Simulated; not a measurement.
# Sc3FeC4: one candidate structure, part 2 of 2

Where does Sc3FeC4 go from the start given, Tl3VS4 type (I-43m, No. 217)?

DFT PBE, scalar-relativistic, plane waves, PAW. The steps go on from the part before.

### 4 Full relaxation

File input.yaml:

```yaml
crystal:
  lattice:
    - [-2.8722733775, 2.8722733775, 2.8722733775]
    - [2.8722733775, -2.8722733775, 2.8722733775]
    - [2.8722733775, 2.8722733775, -2.8722733775]
  atoms:
    - { symbol: Sc, position: [0.0, 0.5, 0.5] }
    - { symbol: Sc, position: [0.5, 0.0, 0.5] }
    - { symbol: Sc, position: [0.5, 0.5, 0.0] }
    - { symbol: Fe, position: [0.0, 0.0, 0.0] }
    - { symbol: C, position: [0.3588834363, 0.3588834363, 0.3588834363] }
    - { symbol: C, position: [0.6411165637, 0.0, 0.0] }
    - { symbol: C, position: [0.0, 0.0, 0.6411165637] }
    - { symbol: C, position: [0.0, 0.6411165637, 0.0] }
basis:
  ecutwfc: 420
kpoints:
  mp_grid: { grid: [10, 10, 10] }
hamiltonian:
  xc: pbe
scf:
  occupations: { method: gaussian, width: 0.1 }
output:
  forces: true
  stress: true
  eigenvalues: true
relax:
  adjacent_minimum: "off"
  f_tol: 0.01
  max_steps: 80
  cell: { stress_tol: 0.05 }
```

Started as:

```bash
> dft run input.yaml --threads 1 --pin off --max-ram 2560MiB --backend cpu --events-out ev --progress --plain --runs-dir out
```

The log of the run:

```text
Warning: RAYON_NUM_THREADS=1 ignored (pool sized by the plan → 1); use --threads N
Engine: dft, aarch64-unknown-linux-gnu
Pseudopotentials: kind: paw
Pseudopotential: Sc, paw, valence charge 11, recommended cutoff 420 eV (normal), Sc.paw
Pseudopotential: Fe, paw, valence charge 16, recommended cutoff 420 eV (normal), Fe.paw
Pseudopotential: C, paw, valence charge 4, recommended cutoff 420 eV (normal), C.paw
Functional definition: PBE
  parameter kappa = 0.804
  parameter beta = 0.06672455060314922
  exchange = pbe_x(kappa = kappa, mu = beta*pi^2/3)
  correlation = pbe_c(beta = beta)
Crystal: 8 atoms, lattice volume = 94.784 Å³
Basis set: ecut = 420 eV, 1865 PW (Γ), exchange–correlation on 72×72×72 points (8 copies of the dense FFT grid, shifted against one another)
Bands: 41, of which v1, the nominal top of the filled ones, is band 33 counted from 1 (32 counted from 0)
Symmetry: 24 space group operations
Space group: I-43m (ITA 217), of the structure as read, at distance tolerance 4.6e-5 Å
k-points: 47 of 1000 (time reversal used)
Non-local potential: Sc, projectors of the file, l = 0: 3, l = 1: 2, l = 2: 3, l = 3: 1
Non-local potential: Fe, projectors of the file, l = 0: 3, l = 1: 2, l = 2: 3, l = 3: 1
Non-local potential: C, projectors of the file, l = 0: 2, l = 1: 2, l = 2: 1
PAW form: soft (Blöchl's): semilocal exchange-correlation on the pseudo side does not see the compensation charge
PAW one-centre angular grid: Sc, 590 points (default); XC on 64 Gauss nodes
PAW one-centre angular grid: Fe, 590 points (default); XC on 64 Gauss nodes
PAW one-centre angular grid: C, 110 points (default); XC on 64 Gauss nodes
Initial density: superposition of atomic densities (neutral atoms: chi_scale 0, normalization atom), corrected by the library's trained network
Initial wavefunctions: pseudopotential atomic-orbital guess
Functional: x = pbe(κ = 0.804, μ = 0.2195149727645171), c = pbe(β = 0.06672455060314922)
SCF iter   1: F=—  HF=-11890.045856 eV  |F-HF|=—  |Δ(HF+E_count)|=         —  Δρ=3.04e-2  dr2=8.54e-1  ethr=1.77e-3  ⟨swp⟩=4.7  Hψ=6748  notcnv=0
preconditioner: auto → Kerker (q_TF=auto, 2.562 Å⁻¹)  [metal: Δε(μ)=0.034 eV  Ē_g=6.301 eV  σ=0.100 eV  W_gap=0.19  n_scr=18 (ndim 8)  ℏωp=21.9 eV  f_vac=0.000  D(μ)=3.58/eV (n_scr^D=18)]
SCF iter   2: F=—  HF=-11889.999133 eV  |F-HF|=—  |Δ(HF+E_count)|=   4.67e-2  Δρ=1.05e-2  dr2=1.17e-1  ethr=1.31e-3  ⟨swp⟩=2.0  Hψ=2541  notcnv=0  defer=71
SCF iter   3: F=—  HF=-11889.990813 eV  |F-HF|=—  |Δ(HF+E_count)|=   8.32e-3  Δρ=1.89e-3  dr2=4.66e-3  ethr=1.80e-4  ⟨swp⟩=1.1  Hψ=1821  notcnv=0  defer=79
SCF iter   4: F=—  HF=-11889.990703 eV  |F-HF|=—  |Δ(HF+E_count)|=   1.10e-4  Δρ=6.55e-4  dr2=2.90e-4  ethr=7.17e-6  ⟨swp⟩=2.0  Hψ=2217  notcnv=0  defer=79
SCF iter   5: F=—  HF=-11889.990724 eV  |F-HF|=—  |Δ(HF+E_count)|=   2.13e-5  Δρ=1.24e-4  dr2=1.96e-5  ethr=4.46e-7  ⟨swp⟩=2.0  Hψ=2666  notcnv=0  defer=79
SCF iter   6: F=—  HF=-11889.990725 eV  |F-HF|=—  |Δ(HF+E_count)|=   1.03e-6  Δρ=5.44e-5  dr2=2.67e-6  ethr=3.02e-8  ⟨swp⟩=2.0  Hψ=2333  notcnv=0  defer=79
SCF iter   7: F=—  HF=-11889.990725 eV  |F-HF|=—  |Δ(HF+E_count)|=   1.80e-8  Δρ=2.69e-5  dr2=8.07e-7  ethr=4.10e-9  ⟨swp⟩=2.1  Hψ=2426  notcnv=0  defer=79
SCF iter   8: F=-11889.990725 eV  HF=-11889.990725 eV  |F-HF|=8.21e-8  |Δ(HF+E_count)|=   2.48e-8  Δρ=9.80e-6  dr2=9.88e-8  ethr=1.54e-10  ⟨swp⟩=8.2  Hψ=7277  notcnv=0
SCF 1 converged in 8 iterations: F = -11889.990725 eV  dr2 = 9.88e-8
relax step   1: F+E_penalty+E_count = -11889.99072523 eV  Δ(F+E_penalty+E_count) = +0.000e0 eV  max|allowed force component| = 1.952e-2 eV/Å  Δτ_max = 0.0000 Å  P = +0.012 GPa  Ω = 94.784 Å³  (8 SCF iters, dr2 threshold 1.00e-7 eV, accepted)
Crystal: 8 atoms, lattice volume = 94.922 Å³
Initial density: handed on by an earlier stage of this run
Initial wavefunctions: those handed on with the density
iter 1 solved again at ethr=6.69e-7 eV; its pass at ethr=3.10e-3 eV (dr2=4.35e-4 eV) is discarded
SCF iter   1: F=—  HF=-11889.990617 eV  |F-HF|=—  |Δ(HF+E_count)|=         —  Δρ=5.59e-4  dr2=3.69e-4  ethr=6.69e-7  ⟨swp⟩=1.1  Hψ=7286  notcnv=0
preconditioner: auto → Kerker (q_TF=auto, 2.561 Å⁻¹)  [metal: Δε(μ)=0.023 eV  Ē_g=6.298 eV  σ=0.100 eV  W_gap=0.13  n_scr=18 (ndim 8)  ℏωp=21.9 eV  f_vac=0.000  D(μ)=3.71/eV (n_scr^D=18)]
SCF iter   2: F=—  HF=-11889.990599 eV  |F-HF|=—  |Δ(HF+E_count)|=   1.73e-5  Δρ=2.31e-4  dr2=7.72e-5  ethr=5.67e-7  ⟨swp⟩=1.0  Hψ=1927  notcnv=0
SCF iter   3: F=—  HF=-11889.990590 eV  |F-HF|=—  |Δ(HF+E_count)|=   9.49e-6  Δρ=2.99e-5  dr2=2.15e-6  ethr=1.19e-7  ⟨swp⟩=1.0  Hψ=1927  notcnv=0
SCF iter   4: F=—  HF=-11889.990589 eV  |F-HF|=—  |Δ(HF+E_count)|=   8.53e-7  Δρ=9.71e-6  dr2=7.35e-8  ethr=3.31e-9  ⟨swp⟩=2.0  Hψ=2444  notcnv=0
iter 5 did not close the SCF: its close was put off for the readings that it lacked (scf_convergence_deferred on its scf_iter line)
SCF iter   5: F=-11889.990589 eV  HF=-11889.990589 eV  |F-HF|=8.45e-9  |Δ(HF+E_count)|=   8.27e-9  Δρ=3.50e-6  dr2=1.34e-8  ethr=1.13e-10  ⟨swp⟩=2.0  Hψ=2671  notcnv=0
SCF iter   6: F=-11889.990589 eV  HF=-11889.990589 eV  |F-HF|=2.00e-10  |Δ(HF+E_count)|=  2.06e-10  Δρ=8.78e-7  dr2=8.93e-10  ethr=2.07e-11  ⟨swp⟩=2.1  Hψ=5742  notcnv=0
SCF 2 converged in 6 iterations: F = -11889.990589 eV  dr2 = 8.93e-10
relax step   2: F+E_penalty+E_count = -11889.99058902 eV  Δ(F+E_penalty+E_count) = +1.362e-4 eV  max|allowed force component| = 8.957e-3 eV/Å  Δτ_max = 0.0015 Å  P = -0.133 GPa  Ω = 94.922 Å³  energy of the carried Pulay correction = -2.338e-4 eV  (6 SCF iters, dr2 threshold 2.38e-8 eV, accepted)
Crystal: 8 atoms, lattice volume = 94.875 Å³
iter 1 solved again at ethr=8.93e-8 eV; its pass at ethr=3.10e-3 eV (dr2=5.81e-5 eV) is discarded
SCF iter   1: F=—  HF=-11889.990713 eV  |F-HF|=—  |Δ(HF+E_count)|=         —  Δρ=2.36e-4  dr2=4.84e-5  ethr=8.93e-8  ⟨swp⟩=1.4  Hψ=7303  notcnv=0
preconditioner: auto → Kerker (q_TF=auto, 2.562 Å⁻¹)  [metal: Δε(μ)=0.021 eV  Ē_g=6.302 eV  σ=0.100 eV  W_gap=0.12  n_scr=18 (ndim 8)  ℏωp=21.9 eV  f_vac=0.000  D(μ)=3.70/eV (n_scr^D=18)]
SCF iter   2: F=—  HF=-11889.990710 eV  |F-HF|=—  |Δ(HF+E_count)|=   3.20e-6  Δρ=7.89e-5  dr2=5.68e-6  ethr=7.45e-8  ⟨swp⟩=1.0  Hψ=1928  notcnv=0
SCF iter   3: F=—  HF=-11889.990705 eV  |F-HF|=—  |Δ(HF+E_count)|=   5.49e-6  Δρ=1.05e-5  dr2=1.07e-7  ethr=8.74e-9  ⟨swp⟩=1.9  Hψ=2136  notcnv=0
iter 4 did not close the SCF: its close was put off for the readings that it lacked (scf_convergence_deferred on its scf_iter line)
SCF iter   4: F=-11889.990705 eV  HF=-11889.990705 eV  |F-HF|=2.58e-8  |Δ(HF+E_count)|=   5.40e-9  Δρ=5.80e-6  dr2=3.47e-8  ethr=1.64e-10  ⟨swp⟩=2.0  Hψ=2738  notcnv=0
iter 5 did not close the SCF: its close was put off for the readings that it lacked (scf_convergence_deferred on its scf_iter line)
SCF iter   5: F=-11889.990705 eV  HF=-11889.990705 eV  |F-HF|=4.29e-10  |Δ(HF+E_count)|=   1.37e-9  Δρ=1.32e-6  dr2=1.28e-9  ethr=5.33e-11  ⟨swp⟩=1.4  Hψ=1962  notcnv=0
SCF iter   6: F=-11889.990705 eV  HF=-11889.990705 eV  |F-HF|=2.55e-11  |Δ(HF+E_count)|=  6.73e-11  Δρ=3.07e-7  dr2=8.69e-11  ethr=1.98e-12  ⟨swp⟩=2.0  Hψ=4903  notcnv=0
SCF 3 converged in 6 iterations: F = -11889.990705 eV  dr2 = 8.69e-11
relax step   3: F+E_penalty+E_count = -11889.99070472 eV  Δ(F+E_penalty+E_count) = -1.157e-4 eV  max|allowed force component| = 2.220e-3 eV/Å  Δτ_max = 0.0003 Å  P = -0.028 GPa  Ω = 94.875 Å³  energy of the carried Pulay correction = -1.538e-4 eV  (6 SCF iters, dr2 threshold 4.42e-8 eV, accepted)
Initial wavefunctions: pseudopotential atomic-orbital guess (no wavefunctions were taken with the density)
iter 1 solved again at ethr=1.28e-7 eV; its pass at ethr=3.10e-3 eV (dr2=8.34e-5 eV) is discarded
SCF iter   1: F=—  HF=-11889.990846 eV  |F-HF|=—  |Δ(HF+E_count)|=         —  Δρ=3.74e-6  dr2=3.00e-9  ethr=1.28e-7  ⟨swp⟩=3.2  Hψ=10964  notcnv=0
eigensolver tolerance schedule: the retry pair's looser diagonalisation over-reported the residual by 27805.93 of it (diagonalisation noise at an unbounded share of the residual, at the tolerance the schedule requests for it); recorded, not acted on — ethr = c·dr2/N_el stays at c = 1.0e-1
preconditioner: auto → Kerker (q_TF=auto, 2.562 Å⁻¹)  [metal: Δε(μ)=0.022 eV  Ē_g=6.302 eV  σ=0.100 eV  W_gap=0.12  n_scr=18 (ndim 8)  ℏωp=21.9 eV  f_vac=0.000  D(μ)=3.70/eV (n_scr^D=18)]
SCF iter   2: F=—  HF=-11889.990839 eV  |F-HF|=—  |Δ(HF+E_count)|=   6.98e-6  Δρ=2.73e-6  dr2=3.44e-9  ethr=4.61e-12  ⟨swp⟩=3.5  Hψ=4764  notcnv=0
SCF iter   3: F=—  HF=-11889.990839 eV  |F-HF|=—  |Δ(HF+E_count)|=  7.62e-10  Δρ=8.44e-7  dr2=3.96e-10  ethr=4.61e-12  ⟨swp⟩=1.0  Hψ=1927  notcnv=0
iter 4 did not close the SCF: its close was put off for the readings that it lacked (scf_convergence_deferred on its scf_iter line)
SCF iter   4: F=-11889.990839 eV  HF=-11889.990839 eV  |F-HF|=3.64e-12  |Δ(HF+E_count)|=  5.28e-11  Δρ=1.14e-7  dr2=7.80e-12  ethr=1.00e-12  ⟨swp⟩=2.3  Hψ=2428  notcnv=0
iter 5 did not close the SCF: its close was put off for the readings that it lacked (scf_convergence_deferred on its scf_iter line)
SCF iter   5: F=-11889.990839 eV  HF=-11889.990839 eV  |F-HF|=5.46e-12  |Δ(HF+E_count)|=  7.28e-12  Δρ=6.39e-8  dr2=3.40e-12  ethr=1.00e-12  ⟨swp⟩=1.0  Hψ=1927  notcnv=0
iter 6 did not close the SCF: its close was put off for the readings that it lacked (scf_convergence_deferred on its scf_iter line)
SCF iter   6: F=-11889.990839 eV  HF=-11889.990839 eV  |F-HF|=1.82e-12  |Δ(HF+E_count)|=  3.64e-12  Δρ=1.41e-8  dr2=1.40e-13  ethr=1.00e-12  ⟨swp⟩=1.0  Hψ=1927  notcnv=0
iter 7 did not close the SCF: its close was put off for the readings that it lacked (scf_convergence_deferred on its scf_iter line)
SCF iter   7: F=-11889.990839 eV  HF=-11889.990839 eV  |F-HF|=1.82e-12  |Δ(HF+E_count)|=  1.82e-12  Δρ=1.04e-8  dr2=9.48e-14  ethr=1.00e-12  ⟨swp⟩=1.0  Hψ=1927  notcnv=0
SCF iter   8: F=-11889.990839 eV  HF=-11889.990839 eV  |F-HF|=3.64e-12  |Δ(HF+E_count)|=    0.00e0  Δρ=3.66e-9  dr2=1.12e-14  ethr=1.00e-12  ⟨swp⟩=1.9  Hψ=4491  notcnv=0
SCF 4 converged in 8 iterations: F = -11889.990839 eV  dr2 = 1.12e-14
relax step   4: F+E_penalty+E_count = -11889.99083874 eV  Δ(F+E_penalty+E_count) = -1.340e-4 eV  max|allowed force component| = 2.234e-3 eV/Å  Δτ_max = 0.0000 Å  P = -0.025 GPa  Ω = 94.875 Å³  stress off target by 2.52e-2 GPa  SCF on the basis re-selected at this cell (its energy is not comparable with the rows above)  (8 SCF iters)
basis re-selected at this cell: Δ(F+E_penalty+E_count) = -1.340e-4 eV, ΔP = +0.002 GPa vs the last step (what re-selecting the basis moved, of the pressure what is left beyond the Pulay correction that the steps carried, after the strain that the cell walked since its last selection, with what the two solves' SCF thresholds leave and, on support functions, any second-order correction that the steps lacked; it is no measure of the basis error at this ecutwfc). This SCF's stress stands 2.52e-2 GPa from its target on what of the cell is left free (relax.cell.stress_tol is 5.00e-2 GPa) and its largest allowed force component is 2.23e-3 eV/Å (relax.f_tol is 1.00e-2 eV/Å): within both
SCF converged after 8 iterations
Free energy (F): -11889.990839 eV
Harris-Foulkes:  -11889.990839 eV  (|F-HF|=3.64e-12)
Internal energy: -11889.972322 eV  (E = F + TS)
E sigma→0 (E₀):  -11889.981580 eV
Entropy (-TS):   -0.018517 eV (-2.315 meV/atom)
Fermi energy:    12.364748 eV
--- Per-component energies (eV) ---
  E_band       = -635.458689
  E_kinetic    = 1491.020473
  E_local      = -5407.409003  (includes V_loc(G=0)·N_el)
  E_nonlocal   = 560.840797
  E_hartree    = 2081.957757
  E_xc         = -627.488942
  E_vxc        = -783.445727  (∫ρ·V_xc dr)
  E_paw        = -4620.391791  (= ΣΔE_a)
  E_vpaw       = -660.381672  (= ΣTr[D̂ρ^β])
  E_aug_tail   = 0.000921  (compensation charges beyond the density's cutoff)
  E_ewald      = -5368.502534
  E_smearing   = -0.018517  (= −TS)
  E_closure    = -0.000000  (closes the sum)
  Σ components = -11889.990839   (vs F -11889.990839, Δ=0.00e0)
--- Forces (eV/Å), atoms counted from 1 ---
  atom   1  Sc    -0.00000000     0.00000000    -0.00000000
  atom   2  Sc    -0.00000000    -0.00000000     0.00000000
  atom   3  Sc    -0.00000000    -0.00000000     0.00000000
  atom   4  Fe    -0.00000000     0.00000000    -0.00000000
  atom   5  C     -0.00223370    -0.00223370    -0.00223370
  atom   6  C     -0.00223370     0.00223370     0.00223370
  atom   7  C      0.00223370     0.00223370    -0.00223370
  atom   8  C      0.00223370    -0.00223370     0.00223370
  max |Σ_I F_I| component: 4.84e-16 eV/Å
--- Stress (GPa, compression-positive) ---
       -0.025214       0.000000      -0.000000
       -0.000000      -0.025214      -0.000000
       -0.000000      -0.000000      -0.025214
  P = ⅓ Tr σ = -0.0252 GPa (-0.252 kbar)
--- Band table (eV; the first three rows and the last of 47) ---
  k-point 0: bands = ["-75.4900", "-41.5722", "-41.5722", "-41.5722", "-36.7414", "-36.6046", "-36.6046", "-15.7506", "-15.7506", "-15.7506", "-15.1964", "-15.1964", "-15.1964", "-15.0733", "-15.0733", "-15.0733", "0.2926", "3.0603", "3.0603", "3.0603", "8.5591", "8.5591", "8.8936", "8.8936", "8.8936", "9.2137", "9.9043", "9.9043", "9.9043", "10.6374", "10.6374", "10.6374", "12.3308", "12.3308", "14.2268", "14.2268", "15.0763", "15.0763", "15.0763", "15.4877", "15.4877"]
  k-point 1: bands = ["-75.4900", "-41.5723", "-41.5723", "-41.5722", "-36.7383", "-36.6075", "-36.6047", "-15.7511", "-15.7361", "-15.7344", "-15.2020", "-15.1976", "-15.1953", "-15.0888", "-15.0867", "-15.0747", "0.3685", "3.0413", "3.0521", "3.0667", "8.4684", "8.5182", "8.5854", "8.8062", "8.9096", "9.3438", "9.8797", "10.0417", "10.1987", "10.5879", "10.5939", "10.6174", "12.3886", "12.4258", "14.1506", "14.2060", "14.8379", "14.9605", "15.1343", "15.4978", "15.5457"]
  k-point 2: bands = ["-75.4900", "-41.5723", "-41.5723", "-41.5722", "-36.7296", "-36.6160", "-36.6049", "-15.7527", "-15.6939", "-15.6877", "-15.2211", "-15.2067", "-15.1920", "-15.1290", "-15.1200", "-15.0783", "0.5883", "2.9529", "3.0388", "3.0826", "8.0672", "8.4361", "8.4540", "8.6086", "8.9164", "9.4507", "9.8285", "10.3054", "10.4982", "10.5553", "10.5605", "10.7518", "12.5108", "12.5956", "13.9238", "14.1572", "14.3713", "14.6940", "15.2034", "15.5407", "15.6730"]
  k-point 46: bands = ["-75.4900", "-41.5722", "-41.5722", "-41.5722", "-36.6930", "-36.6930", "-36.5641", "-15.7753", "-15.7753", "-15.7753", "-15.1704", "-15.1704", "-15.1704", "-15.0870", "-15.0870", "-15.0870", "2.2786", "2.8093", "2.8093", "2.8093", "7.1075", "7.1075", "7.7987", "7.7987", "7.7987", "9.5738", "10.5561", "10.5561", "10.5561", "10.9085", "10.9085", "12.2366", "12.2366", "12.2366", "12.7438", "14.5639", "14.5639", "14.5639", "14.7381", "14.7381", "16.1286"]
--- Relaxed structure (3 steps of the walk, 3 accepted, 1 SCFs on fresh bases) ---
  F+E_penalty+E_count = -11889.99083874 eV   max|allowed force component| = 2.234e-3 eV/Å   (the final SCF, on the basis selected at the relaxed cell)
  cell:  # Å, volume = 94.8750 Å³
    - [-2.873187378764645, 2.873187378764645, 2.873187378764645]
    - [2.873187378764645, -2.873187378764645, 2.873187378764645]
    - [2.873187378764645, 2.873187378764645, -2.873187378764645]
  atoms:
    - { symbol: Sc, position: [-5.308197043502721e-21, 0.5, 0.5] }
    - { symbol: Sc, position: [0.5, 8.257195401004376e-21, 0.5] }
    - { symbol: Sc, position: [0.5, 0.5, 2.948998357501626e-21] }
    - { symbol: Fe, position: [-5.3081970435029055e-21, 8.257195401004286e-21, 2.948998357501437e-21] }
    - { symbol: C, position: [0.35851623844086944, 0.35851623844086944, 0.35851623844086944] }
    - { symbol: C, position: [0.6414837615591307, 0.0, 0.0] }
    - { symbol: C, position: [0.0, 0.0, 0.6414837615591307] }
    - { symbol: C, position: [0.0, 0.6414837615591307, 0.0] }
```

It took 84 s on 1 thread of Arm Neoverse V1, shared host; peak memory 0.45 GiB.

The steps of the relaxation:

| step | E - E(step 1) (eV/cell) | largest force component (eV/Å) | pressure (GPa) | volume (Å³) |
| --- | --- | --- | --- | --- |
| 1 | 0.0000 | 0.0195 | 0.01 | 94.78 |
| 2 | 0.0001 | 0.0090 | -0.13 | 94.92 |
| 3 | 0.0000 | 0.0022 | -0.03 | 94.87 |
| 4 | -0.0001 | 0.0022 | -0.03 | 94.87 |

Step 1 is the start. Step 4 repeats the geometry before it on a plane-wave basis chosen anew for that cell, so its energy need not be comparable with the rows above.

Lengths and angles in the start's conventional setting:

|  | before | after | change |
| --- | --- | --- | --- |
| a (Å) | 5.745 | 5.746 | 0.0 % |
| b (Å) | 5.745 | 5.746 | 0.0 % |
| c (Å) | 5.745 | 5.746 | 0.0 % |
| volume (Å³/atom) | 11.85 | 11.86 | +0.1 % |
| shortest distance (Å) | 1.785 | 1.784 | -0.1 % |
| space group (0.01 Å) | I-43m | I-43m | same |

The run keeps the 24 symmetry operations of the start, so it could not have lowered the symmetry.

### 5 Results

The summary covers parts 1 to 2. Changes of volume or cell count from the first structure of part 1.

Formation energies count from the elements, computed with the same settings in runs not shown here.

| quantity | value |
| --- | --- |
| cell (conventional) | a = 5.746 Å, b = 5.746 Å, c = 5.746 Å, α = 90.00°, β = 90.00°, γ = 90.00° |
| space group | I-43m (No. 217) |
| volume | 11.86 Å³/atom |
| gap on the mesh | none (metal) |
| formation energy from the elements | +0.214 eV/atom |

**Reading.** The space group stayed I-43m, and from the first guess the volume went from 12.10 to 11.86 Å³/atom. The formation energy of +0.21 eV/atom is positive, so the elements lie lower than this structure; another structure of the compound can lie lower. A spin-polarised run here lost its starting moments, which speaks against magnetism, though one start doesn't rule it out.
